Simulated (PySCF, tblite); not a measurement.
**C₆H₉GeNO: geometry, infrared bands and NMR shifts**

Aim: predict the infrared bands and NMR shifts of C₆H₉GeNO (`CC(=O)/C=[CH]\[Ge@H]([CH3])[C]#N`).

Programs: tblite 0.8.0 and PySCF 2.14.0, with density-fitted response routines of our own. Each step states its level of theory. These are calculated values for one molecule in the gas phase, unless marked as measured. Atoms are numbered from 0 throughout.

### 1 Starting geometry

18 atoms, charge 0, multiplicity 1; geometry from: force field or distance geometry start.

Bonds of the start (Å): C0–C1 1.50, C1–O2 1.25, C1–C3 1.46, C3–C4 1.31, C4–Ge5 1.90, Ge5–C6 1.95, Ge5–C7 1.90, C7–N8 1.17, C0–H9 1.13, C0–H10 1.10, C0–H11 1.11, C3–H12 1.07, C4–H13 1.09, Ge5–H14 1.54, C6–H15 1.13, C6–H16 1.12, C6–H17 1.08.

### 2 Relaxing the molecule with GFN2-xTB

The job: settings as JSON, then the geometry in Å.

```
{"job": {"kind": "relax", "xc": "GFN2-xTB", "basis": "xTB"}, "charge": 0, "multiplicity": 1}
C      2.958600     0.643600     0.658200
C      1.582500     0.268200     0.186800
O      0.915000     1.192700    -0.329500
C      1.067500    -1.088300     0.333500
C     -0.137600    -1.381300    -0.074000
Ge    -1.308400    -0.135200    -0.897100
C     -2.113900     1.044300     0.431600
C     -2.757900    -1.147300    -1.598700
N     -3.636000    -1.790400    -2.029800
H      2.997000     0.499800     1.778900
H      3.691100    -0.027800     0.180200
H      3.138300     1.714700     0.443300
H      1.676300    -1.838800     0.803100
H     -0.468700    -2.414000     0.050500
H     -0.676900     0.742200    -1.990300
H     -2.173600     0.485000     1.410700
H     -3.174000     1.251200     0.119400
H     -1.588000     1.987800     0.511500
```

Launch:

```bash
$ OMP_NUM_THREADS=1 python probes_run.py task.json out
```

One launch serves the whole session: the jobs run in the order shown.

Output:

```text
step      E/eV     max force
  0    -713.99720    3.428
  1    -713.89633   10.615
  2    -714.22461    2.425
  3    -714.25328    2.580
  4    -714.33072    0.517
  5    -714.35015    0.471
  6    -714.38223    0.721
  7    -714.41078    0.775
  8    -714.42503    0.229
  9    -714.43226    0.205
 10    -714.43812    0.305
 11    -714.44369    0.236
 12    -714.44851    0.224
 13    -714.45136    0.121
 14    -714.45312    0.134
 15    -714.45467    0.107
 16    -714.45643    0.150
 17    -714.45802    0.116
 18    -714.45904    0.082
 19    -714.45964    0.057
 20    -714.46011    0.070
 21    -714.46058    0.068
 22    -714.46105    0.076
 23    -714.46151    0.071
 24    -714.46199    0.064
 25    -714.46249    0.077
 26    -714.46301    0.060
 27    -714.46351    0.068
 28    -714.46398    0.053
 29    -714.46445    0.075
 30    -714.46490    0.072
 31    -714.46531    0.047
 32    -714.46567    0.043
 33    -714.46602    0.049
 34    -714.46638    0.064
 35    -714.46673    0.051
 36    -714.46702    0.036
 37    -714.46726    0.034
 38    -714.46748    0.037
 39    -714.46772    0.041
 40    -714.46796    0.040
 41    -714.46821    0.037
 42    -714.46845    0.046
 43    -714.46870    0.044
 44    -714.46894    0.038
 45    -714.46913    0.035
 46    -714.46927    0.032
 47    -714.46938    0.034
 48    -714.46950    0.029
 49    -714.46962    0.026
 50    -714.46974    0.027
 51    -714.46986    0.027
 52    -714.46999    0.032
 53    -714.47013    0.035
 54    -714.47026    0.031
 55    -714.47035    0.022
 56    -714.47042    0.018
 57    -714.47050    0.021
 58    -714.47058    0.027
 59    -714.47066    0.026
 60    -714.47073    0.020
 61    -714.47078    0.016
 62    -714.47083    0.021
 63    -714.47089    0.025
 64    -714.47096    0.026
 65    -714.47103    0.025
 66    -714.47110    0.024
 67    -714.47120    0.036
 68    -714.47134    0.050
 69    -714.47151    0.050
 70    -714.47166    0.032
 71    -714.47177    0.023
 72    -714.47183    0.017
 73    -714.47189    0.019
 74    -714.47195    0.016
 75    -714.47201    0.020
 76    -714.47206    0.017
 77    -714.47212    0.018
 78    -714.47219    0.028
 79    -714.47228    0.019
 80    -714.47239    0.029
 81    -714.47251    0.021
 82    -714.47261    0.018
 83    -714.47267    0.020
 84    -714.47278    0.027
 85    -714.47292    0.033
 86    -714.47307    0.037
 87    -714.47318    0.022
 88    -714.47324    0.013
 89    -714.47326    0.011
 90    -714.47329    0.010
```

Along the way: (not every step is listed) (the energy doesn't fall at every step)

| step | energy from step 0 (eV) | largest force (eV/Å) |
| --- | --- | --- |
| 0 | 0.0000 | 3.4280 |
| 1 | 0.1009 | 10.6145 |
| 2 | -0.2274 | 2.4253 |
| 3 | -0.2561 | 2.5800 |
| 4 | -0.3335 | 0.5168 |
| 5 | -0.3529 | 0.4706 |
| 6 | -0.3850 | 0.7206 |
| 7 | -0.4136 | 0.7750 |
| 8 | -0.4278 | 0.2291 |
| 15 | -0.4575 | 0.1075 |
| 22 | -0.4638 | 0.0764 |
| 29 | -0.4673 | 0.0747 |
| 36 | -0.4698 | 0.0360 |
| 43 | -0.4715 | 0.0440 |
| 50 | -0.4725 | 0.0273 |
| 57 | -0.4733 | 0.0211 |
| 64 | -0.4738 | 0.0262 |
| 71 | -0.4746 | 0.0229 |
| 78 | -0.4750 | 0.0281 |
| 85 | -0.4757 | 0.0331 |
| 86 | -0.4759 | 0.0366 |
| 87 | -0.4760 | 0.0223 |
| 88 | -0.4760 | 0.0132 |
| 89 | -0.4761 | 0.0108 |
| 90 | -0.4761 | 0.0098 |

Distances of close pairs at the start and the end, largest changes first:

```csv
bond,before (Å),after (Å),change (Å)
C4–Ge5,1.898,1.976,+0.078
Ge5–C7,1.902,1.947,+0.045
C6–H15,1.129,1.087,-0.042
C0–H9,1.131,1.089,-0.042
C6–H16,1.124,1.087,-0.038
C1–O2,1.252,1.217,-0.035
Ge5–H14,1.537,1.503,-0.034
C3–C4,1.305,1.332,+0.026
```

The end geometry stands in the next job.

### 3 Infrared spectrum with GFN2-xTB

The job: settings as JSON, then the geometry in Å.

```
{"job": {"kind": "ir", "xc": "GFN2-xTB", "basis": "xTB"}, "charge": 0, "multiplicity": 1}
C      2.952562     0.623762     0.699832
C      1.562875     0.310334     0.229558
O      0.810647     1.163019    -0.203753
C      1.139534    -1.091077     0.312355
C     -0.071027    -1.415655    -0.137535
Ge    -1.301816    -0.061435    -0.881950
C     -2.187490     1.135497     0.414963
C     -2.737970    -1.219795    -1.502093
N     -3.587717    -1.901967    -1.857013
H      3.059855     0.331558     1.743098
H      3.672803     0.050302     0.118724
H      3.160148     1.685026     0.593754
H      1.835979    -1.805287     0.730689
H     -0.408675    -2.442041    -0.095613
H     -0.815157     0.572135    -2.155041
H     -2.465294     0.576867     1.305416
H     -3.093119     1.542739    -0.026730
H     -1.534894     1.952335     0.699685
```

Output:

```text
mode    cm-1     km/mol
  1      42.1      0.52
  2      76.6      5.63
  3      83.9      0.88
  4      91.0      7.06
  5     111.0      1.45
  6     120.8      6.32
  7     146.0     13.22
  8     166.4      6.50
  9     276.9      4.55
 10     286.6      5.86
 11     316.7      4.23
 12     333.1      0.91
 13     431.5     42.13
 14     455.0      5.11
 15     524.9     20.00
 16     554.3     15.72
 17     585.1     12.01
 18     587.5     87.01
 19     678.7     25.74
 20     711.9    113.66
 21     752.6     74.30
 22     799.9     94.82
 23     810.1     85.50
 24     894.1      5.11
 25     926.9      0.06
 26     992.7     30.41
 27     994.8     29.16
 28    1131.6      0.64
 29    1186.7    130.82
 30    1307.0     84.15
 31    1312.1      9.72
 32    1368.3     51.47
 33    1447.4     14.51
 34    1448.1      2.65
 35    1450.1      0.58
 36    1451.1     11.54
 37    1600.1     47.48
 38    1700.1    157.54
 39    1969.2    296.59
 40    2334.4     43.61
 41    3012.0     18.69
 42    3018.5     11.55
 43    3018.8      7.11
 44    3027.3      1.62
 45    3043.1     18.71
 46    3055.2     22.17
 47    3057.4     19.96
 48    3060.6     24.91
```

The strongest bands and the atoms that carry them (share of the mass-weighted mode):

| cm⁻¹ | km/mol | atoms |
| --- | --- | --- |
| 588 | 87.0 | H14 51 %, C1 12 % |
| 712 | 113.7 | H14 73 % |
| 800 | 94.8 | H16 46 %, H17 18 %, C6 16 %, H15 13 % |
| 810 | 85.5 | H17 35 %, H15 33 %, C6 16 % |
| 1187 | 130.8 | C1 45 %, H12 22 %, H11 13 % |
| 1307 | 84.2 | H12 25 %, C3 16 %, C1 15 %, H13 13 % |
| 1700 | 157.5 | C1 56 %, O2 32 % |
| 1969 | 296.6 | H14 99 % |

### 4 Shielding tensors: PBE0/pcSseg-1

Same as in step 3 but for these lines:

```diff
@@ -1,2 +1,2 @@
-{"job": {"kind": "ir", "xc": "GFN2-xTB", "basis": "xTB"}, "charge": 0, "multiplicity": 1}
+{"job": {"kind": "nmr", "xc": "PBE0", "basis": "pcSseg-1"}, "charge": 0, "multiplicity": 1}
 C      2.952562     0.623762     0.699832
```

With the program's defaults for keys left out, this is: GIAO PBE0/pcSseg-1 NMR shielding, non-relativistic, gas phase.

Output:

```text
coarse grid: 71048 points
cycle   1  E = -2439.8676376909  dE =  4.344e-01  |g| = 1.207e+00  |ddm| = 4.015e+00
cycle   2  E = -2439.3782268043  dE =  4.894e-01  |g| = 1.957e+00  |ddm| = 2.340e+00
cycle   3  E = -2440.0242128306  dE = -6.460e-01  |g| = 4.600e-01  |ddm| = 1.923e+00
cycle   4  E = -2440.0635262900  dE = -3.931e-02  |g| = 9.054e-02  |ddm| = 3.565e-01
cycle   5  E = -2440.0641879236  dE = -6.616e-04  |g| = 5.532e-02  |ddm| = 7.515e-02
cycle   6  E = -2440.0648104576  dE = -6.225e-04  |g| = 1.137e-02  |ddm| = 3.939e-02
cycle   7  E = -2440.0648349879  dE = -2.453e-05  |g| = 3.245e-03  |ddm| = 1.079e-02
cycle   8  E = -2440.0648371041  dE = -2.116e-06  |g| = 1.197e-03  |ddm| = 3.495e-03
final grid: 150840 points
cycle   9  E = -2440.0648803839  dE =  8.013e-07  |g| = 2.222e-03  |ddm| = 3.255e-03
cycle  10  E = -2440.0648772500  dE =  3.134e-06  |g| = 4.220e-03  |ddm| = 5.049e-03
cycle  11  E = -2440.0648816009  dE = -4.351e-06  |g| = 2.163e-04  |ddm| = 3.233e-03
cycle  12  E = -2440.0648816094  dE = -8.481e-09  |g| = 5.551e-05  |ddm| = 1.793e-04
cycle  13  E = -2440.0648816100  dE = -6.535e-10  |g| = 1.076e-05  |ddm| = 4.469e-05
converged SCF energy = -2440.0648816100

GIAO shielding tensors (ppm)
atom      isotropic    diamagn.    paramagn.     s11        s22        s33       span
  0 C      154.856     251.952     -97.096    135.875    138.523    190.171     54.296
  1 C      -17.290     251.439    -268.729    -99.503    -56.269    103.903    203.406
  2 O     -252.619     407.943    -660.563   -760.341   -342.967    345.450   1105.791
  3 C       43.970     260.344    -216.375    -75.727     63.758    143.878    219.605
  4 C       18.068     260.121    -242.053   -101.012    -12.471    167.687    268.699
  5 Ge    1490.269    2753.693   -1263.424   1395.538   1482.911   1592.356    196.818
  6 C      188.105     250.661     -62.556    178.266    188.192    197.857     19.592
  7 C       57.435     262.076    -204.641    -62.748    -56.956    292.009    354.758
  8 N      -82.637     338.490    -421.126   -278.363   -274.090    304.542    582.905
  9 H       29.272      29.105       0.167     26.414     28.117     33.286      6.871
 10 H       29.241      28.396       0.845     26.223     28.110     33.391      7.168
 11 H       29.432      28.538       0.893     25.497     28.461     34.337      8.840
 12 H       24.507      33.751      -9.245     21.156     23.108     29.256      8.100
 13 H       23.993      32.581      -8.588     20.102     23.079     28.799      8.697
 14 H       26.625      28.468      -1.843     19.452     22.866     37.556     18.105
 15 H       31.183      30.252       0.931     26.481     28.436     38.632     12.151
 16 H       30.973      27.467       3.506     25.918     28.043     38.958     13.040
 17 H       30.755      31.339      -0.584     24.497     29.101     38.667     14.169
```

Run time: 53 s. Hardware: 1 thread of Arm Neoverse V2, shared host; peak memory 1.1 GiB.

The references, computed at this level on geometries of the same kind, shield at (ppm): 1H TMS 31.72, 13C TMS 186.9, 15N NH3 267.7, 17O H2O 336.1, 73Ge GeMe4 1331. Their shielding less the atom's gives the shift. The references are single molecules in the gas phase, so shifts against H2O, NH3, PH3, H3PO4 or CFCl3 are not on the usual liquid scales and can be off by tens of ppm. Atoms listed in one row are averaged.

```
        atoms                                  environment  σ (ppm)  δ (ppm)
           C1                       ketone carbonyl carbon    -17.3    204.2
           C4                   β carbon of a C=C–C=O unit     18.1    168.9
           C3                   α carbon of a C=C–C=O unit     44.0    143.0
           C7                               nitrile carbon     57.4    129.5
           C0                methyl carbon α to a carbonyl    154.9     32.1
           C6                   methyl carbon bonded to Ge    188.1     -1.2
          H13     hydrogen on a β carbon of a C=C–C=O unit    23.99     7.72
          H12    hydrogen on an α carbon of a C=C–C=O unit    24.51     7.21
          H14        hydrogen on a germanium bonded to 3 C    26.62     5.09
 H9, H10, H11  hydrogen on a methyl carbon α to a carbonyl    29.32     2.40
H15, H16, H17     hydrogen on a methyl carbon bonded to Ge    30.97     0.75
           O2                                ketone oxygen   -252.6    588.7
          Ge5                   germanium bonded to 3 C, H     1490     -159
           N8                             nitrile nitrogen    -82.6    350.4
```

Charges from the same density, by scheme (e):

| atoms | Mulliken | IAO | Hirshfeld | ESP fit |
| --- | --- | --- | --- | --- |
| C0 | -0.24 | -0.47 | -0.12 | -0.59 |
| C1 | 0.20 | 0.38 | 0.17 | 0.74 |
| O2 | -0.41 | -0.41 | -0.18 | -0.50 |
| C3 | -0.11 | -0.21 | -0.06 | -0.33 |
| C4 | -0.38 | -0.31 | -0.09 | -0.33 |
| Ge5 | 0.75 | 0.80 | 0.40 | 0.65 |
| C6 | -0.52 | -0.66 | -0.19 | -0.48 |
| C7 | -0.20 | -0.15 | -0.06 | 0.06 |
| N8 | -0.25 | -0.23 | -0.23 | -0.40 |

Mayer bond orders: C0–C1 1.03, C1–O2 1.84, C1–C3 1.00, C3–C4 1.78, C4–Ge5 0.83, Ge5–C6 1.04, Ge5–C7 0.74, C7–N8 2.98.

### 5 Results

| quantity | value |
| --- | --- |
| strongest single infrared mode (GFN2-xTB) | 1969 cm⁻¹, 297 km/mol |
| zero-point energy (GFN2-xTB) | 81.1 kcal/mol |
| 13C shifts against TMS (PBE0/pcSseg-1) | 204.2, 168.9, 143.0, 129.5, 32.1, -1.2 ppm |
| 1H shifts against TMS (PBE0/pcSseg-1, means over atoms taken as alike) | 7.72, 7.21, 5.09, 2.40, 0.75 ppm |
| 17O shifts against H2O (PBE0/pcSseg-1) | 588.7 ppm |
| 73Ge shifts against GeMe4 (PBE0/pcSseg-1) | -159 ppm |
| 15N shifts against NH3 (PBE0/pcSseg-1) | 350.4 ppm |

The optimisation took 90 steps and gained 0.476 eV; among the close pairs (by a distance rule), C4–Ge5 changed most, from 1.898 to 1.976 Å. No mode is imaginary among the 48: a minimum at this level. The strongest single mode, at 1969 cm⁻¹, moves mainly H14. GFN2-xTB is a fitted tight-binding method: band positions and strengths are rough. Its intensities can rank the bands wrongly. C1 (ketone carbonyl carbon) lies farthest downfield among carbon, at 204.2 ppm; low-lying n→π* states of the double bond to the heteroatom give a large paramagnetic term (-269 ppm). The most deshielded hydrogen is H13 (hydrogen on a β carbon of a C=C–C=O unit), at 7.72 ppm: attached to an sp2 carbon and in the plane of the double bond. At PBE0/pcSseg-1: The widest tensor belongs to O2: span 1106 ppm, with a paramagnetic part of -661 ppm. Spin-orbit coupling is left out, which matters for shieldings and couplings at and beside the heavy atoms.
